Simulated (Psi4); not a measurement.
**M06-2X/def2-SVP (core potential) run of SnH3Cl (SMILES [Cl][SnH3])**

What is the vertical singlet–triplet gap of SnH3Cl at M06-2X/def2-SVP (core potential)? 

The calculation is run with Psi4 1.11.

1 further run of the same task is left out (it didn't finish).

## 1. The structure to begin with

The species is SnH3Cl (5 atoms), meant as a singlet with charge 0. SMILES: `[Cl][SnH3]`. Geometry: relaxed at PBE0-D4/def2-TZVP.

Bond lengths: Cl1–Sn2 2.334 Å, Sn2–H3 1.700 Å, Sn2–H4 1.700 Å, Sn2–H5 1.700 Å. Angles: Cl1–Sn2–H3 106.1°, Cl1–Sn2–H4 106.1°, Cl1–Sn2–H5 106.1°, H3–Sn2–H4 112.7°, H3–Sn2–H5 112.7°, H4–Sn2–H5 112.7°.

## 2. Energy and forces at M06-2X/def2-SVP (core potential)

File job.dat:

```
memory 1600 mb

molecule mol {
  0 1
  Cl    -3.47596223     0.62814496     1.94622894
  Sn     0.31917474    -0.08409281    -0.18424830
  H     -0.22771200     0.68578161    -3.25486428
  H      0.98775985    -3.20157400     0.20994857
  H      2.49103698     1.83284537     1.20451143
  units bohr
  symmetry c1
  no_reorient
  no_com
}

set globals {
  basis def2-SVP
  reference rks
  puream true
  e_convergence 1e-09
  d_convergence 1e-08
  scf_type pk
  dft_radial_points 99
  dft_spherical_points 590
}

energy_value, wavefunction = gradient('m06-2x', return_wfn=True)
oeprop(wavefunction, 'LOWDIN_CHARGES', 'MAYER_INDICES', 'MULLIKEN_CHARGES')
```

On the command line:

```
psi4 -i job.dat -o job.out -n 1
```

job.out, cut to the lines that bear on the results:

```text
[...]
    !!!  WARNING: ECP capability is in beta. Please check occupations closely.  !!!
[...]
  Running in c1 symmetry.
[...]
  Nuclear repulsion =  114.226497034569746
[...]
  Multiplicity = 1
[...]
  Nalpha       = 21
  Nbeta        = 21
[...]
    Number of basis functions: 59
[...]
   @RKS iter   1:  -676.04728420168976   -1.45072e+00   4.08854e-03 ADIIS/DIIS
[...]
   @RKS iter  10:  -676.07741191719879    4.54747e-13   3.42295e-09 DIIS
[...]
    Orbital Energies [Eh]
    ---------------------
    Doubly Occupied:
       1A   -102.607445     2A     -9.777145     3A     -7.502737
       4A     -7.498241     5A     -7.498241     6A     -5.359402
       7A     -3.677287     8A     -3.672083     9A     -3.672083
      10A     -1.191636    11A     -1.186448    12A     -1.186448
      13A     -1.181252    14A     -1.181251    15A     -0.880667
      16A     -0.586408    17A     -0.412320    18A     -0.412313
      19A     -0.409079    20A     -0.357524    21A     -0.357521
[...]
  @RKS Final Energy:  -676.07741191719879
   => Energetics <=
    Nuclear Repulsion Energy =            114.2264970345697463
    One-Electron Energy =               -1241.0041815001122814
    Two-Electron Energy =                 473.3703841949437674
    DFT Exchange-Correlation Energy =     -22.6701116466000734
    Empirical Dispersion Energy =           0.0000000000000000
    VV10 Nonlocal Energy =                  0.0000000000000000
    Total Energy =                       -676.0774119171987877
[...]
 Multipole Moments:
 ------------------------------------------------------------------------------------
     Multipole            Electronic (a.u.)      Nuclear  (a.u.)        Total (a.u.)
 ------------------------------------------------------------------------------------
 L = 1.  Multiply by 2.5417464519 to convert [e a0] to [Debye]
 Dipole X            :         49.6966110          -48.8184288            0.8781822
 Dipole Y            :         -8.3102087            8.1454755           -0.1647332
 Dipole Z            :        -27.6849628           27.1920251           -0.4929377
 Magnitude           :                                                    1.0204551
[...]
  -Total Gradient:
     Atom            X                  Y                   Z
    ------   -----------------  -----------------  -----------------
       1        0.009980360463    -0.001874171245    -0.005603227780
       2       -0.005733214385     0.001093971433     0.003222335207
       3        0.000065171158    -0.000770175349     0.003842098936
       4       -0.001320899259     0.003674700679    -0.000139763923
       5       -0.003058473113    -0.002112009353    -0.001277418934
[...]
  Mulliken Charges: (a.u.)
   Center  Symbol    Alpha    Beta     Spin     Total
       1    CL     8.67899  8.67899  0.00000 -0.35797
       2    SN    10.65037 10.65037  0.00000  0.69927
       3     H     0.55689  0.55689  0.00000 -0.11377
       4     H     0.55688  0.55688  0.00000 -0.11376
       5     H     0.55688  0.55688  0.00000 -0.11376
   Total alpha = 21.00000, Total beta = 21.00000, Total charge =  0.00000
  Lowdin Charges: (a.u.)
   Center  Symbol    Alpha    Beta     Spin     Total
       1    CL     8.57837  8.57837  0.00000 -0.15675
[...]
```

It took 20 s on 1 thread of AMD EPYC 7R43 (Zen 3), shared host; peak memory 1.3 GiB.

## 3. The triplet at the same level

File clh3sn.json:

```json
{
  "schema_name": "qcschema_input",
  "schema_version": 1,
  "molecule": {
    "schema_name": "qcschema_molecule",
    "schema_version": 2,
    "symbols": ["Cl", "Sn", "H", "H", "H"],
    "geometry": [-3.47596223, 0.62814496, 1.94622894, 0.31917474, -0.08409281, -0.1842483, -0.227712, 0.68578161, -3.25486428, 0.98775985, -3.201574, 0.20994857, 2.49103698, 1.83284537, 1.20451143],
    "molecular_charge": 0,
    "molecular_multiplicity": 3,
    "fix_symmetry": "c1"
  },
  "driver": "gradient",
  "model": {
    "method": "m06-2x",
    "basis": "def2-SVP"
  },
  "keywords": {
    "reference": "uks",
    "puream": true,
    "e_convergence": 1e-09,
    "d_convergence": 1e-08,
    "scf_type": "pk",
    "dft_radial_points": 99,
    "dft_spherical_points": 590,
    "maxiter": 200,
    "scf_properties": ["MULLIKEN_CHARGES", "MAYER_INDICES", "DIPOLE"]
  }
}
```

On the command line:

```
psi4 --qcschema clh3sn.json -n 1 --memory 1600MB
```

stdout, cut to the lines that bear on the results:

```text
[...]
    !!!  WARNING: ECP capability is in beta. Please check occupations closely.  !!!
[...]
  Running in c1 symmetry.
[...]
  Nuclear repulsion =  114.226497034569718
[...]
  Multiplicity = 3
[...]
  Nalpha       = 22
  Nbeta        = 20
[...]
    Number of basis functions: 59
[...]
   @UKS iter   1:  -675.78990663062120   -1.20900e+00   4.55143e-03 DIIS/ADIIS
[...]
   @UKS iter  45:  -675.83995631209132    5.45697e-12   6.50960e-09 DIIS
[...]
   @S^2 Observed:                2.008287508E+00
[...]
  @UKS Final Energy:  -675.83995631209132
   => Energetics <=
    Nuclear Repulsion Energy =            114.2264970345697179
    One-Electron Energy =               -1240.2458465429240277
    Two-Electron Energy =                 472.8164558857764632
    DFT Exchange-Correlation Energy =     -22.6370626895135594
    Empirical Dispersion Energy =           0.0000000000000000
    VV10 Nonlocal Energy =                  0.0000000000000000
    Total Energy =                       -675.8399563120913172
[...]
 Multipole Moments:
 ------------------------------------------------------------------------------------
     Multipole            Electronic (a.u.)      Nuclear  (a.u.)        Total (a.u.)
 ------------------------------------------------------------------------------------
 L = 1.  Multiply by 2.5417464519 to convert [e a0] to [Debye]
 Dipole X            :         27.1307242          -27.5373016           -0.4065775
 Dipole Y            :         -4.9437998            5.1677866            0.2239868
 Dipole Z            :        -15.2795490           15.4585340            0.1789851
 Magnitude           :                                                    0.4975047
[...]
  -Total Gradient:
     Atom            X                  Y                   Z
    ------   -----------------  -----------------  -----------------
       1        0.102563172251    -0.020037790012    -0.057331625783
       2       -0.075366139218     0.028112263945     0.037582795960
       3       -0.006156879384    -0.004745925930     0.014570336679
       4       -0.007195006965     0.004625910065     0.003484299250
       5       -0.013736525778    -0.007986758716     0.001636956011
[...]
```

The result, in JSON:

```text
{
 "driver": "gradient",
 "model": {
  "method": "m06-2x",
  "basis": "def2-SVP"
 },
 "success": true,
 "return_result": [0.10256317225138355, -0.020037790012099693, -0.05733162578290925, -0.07536613921826561, 0.02811226394480751, 0.03758279596034677, -0.006156879383903023, -0.004745925930239175, 0.014570336678526273, -0.007195006965136707, 0.004625910065482651, 0.0034842992503256696, -0.0137365257783163, -0.007986758715986489, 0.001636956010852033],
 "properties": {
  "calcinfo_nbasis": 59,
  "calcinfo_nmo": 59,
  "calcinfo_nalpha": 22,
  "calcinfo_nbeta": 20,
  "calcinfo_natom": 5,
  "nuclear_repulsion_energy": 114.22649703456972,
  "return_energy": -675.8399563120913,
  "return_gradient": [0.10256317225138355, -0.020037790012099693, -0.05733162578290925, -0.07536613921826561, 0.02811226394480751, 0.03758279596034677, -0.006156879383903023, -0.004745925930239175, 0.014570336678526273, -0.007195006965136707, 0.004625910065482651, 0.0034842992503256696, -0.0137365257783163, -0.007986758715986489, 0.001636956010852033],
  "scf_one_electron_energy": -1240.245846542924,
  "scf_two_electron_energy": 472.81645588577646,
  "scf_xc_energy": -22.63706268951356,
  "scf_dipole_moment": [-0.40657745605460605, 0.2239868254059978, 0.17898505286943767],
  "scf_total_energy": -675.8399563120913,
  "scf_total_gradient": [0.10256317225138355, -0.020037790012099693, -0.05733162578290925, -0.07536613921826561, 0.02811226394480751, 0.03758279596034677, -0.006156879383903023, -0.004745925930239175, 0.014570336678526273, -0.007195006965136707, 0.004625910065482651, 0.0034842992503256696, -0.0137365257783163, -0.007986758715986489, 0.001636956010852033],
  "scf_iterations": 45
 }
}
```

Wall time 1.8 min (1 thread of AMD EPYC 7R43 (Zen 3), shared host); peak memory 1.3 GiB.

## 4. Results

Level: M06-2X/def2-SVP (core potential).

| quantity | value |
| --- | --- |
| singlet: total energy | -676.07741 Eh |
| singlet: dipole moment | 2.59 D |
| singlet: HOMO energy | -9.73 eV |
| singlet: LUMO energy | 0.27 eV |
| singlet: HOMO–LUMO gap | 9.99 eV |
| singlet: largest force on an atom | 0.596 eV/Å |
| triplet: total energy | -675.83996 Eh |
| triplet: dipole moment | 1.26 D |
| triplet: HOMO energy (highest over α and β) | -3.74 eV |
| triplet: ⟨S²⟩ | 2.008 |
| triplet: largest force on an atom | 6.129 eV/Å |
| vertical energy of the triplet above the singlet | 6.461 eV |

In words: At this shape the triplet lies 6.46 eV (149 kcal/mol) above the singlet. The largest force (singlet) is 0.60 eV/Å: the shape isn't a stationary point for this species at this level. Mulliken charges (singlet) run from -0.36 on Cl1 to +0.70 on Sn2.
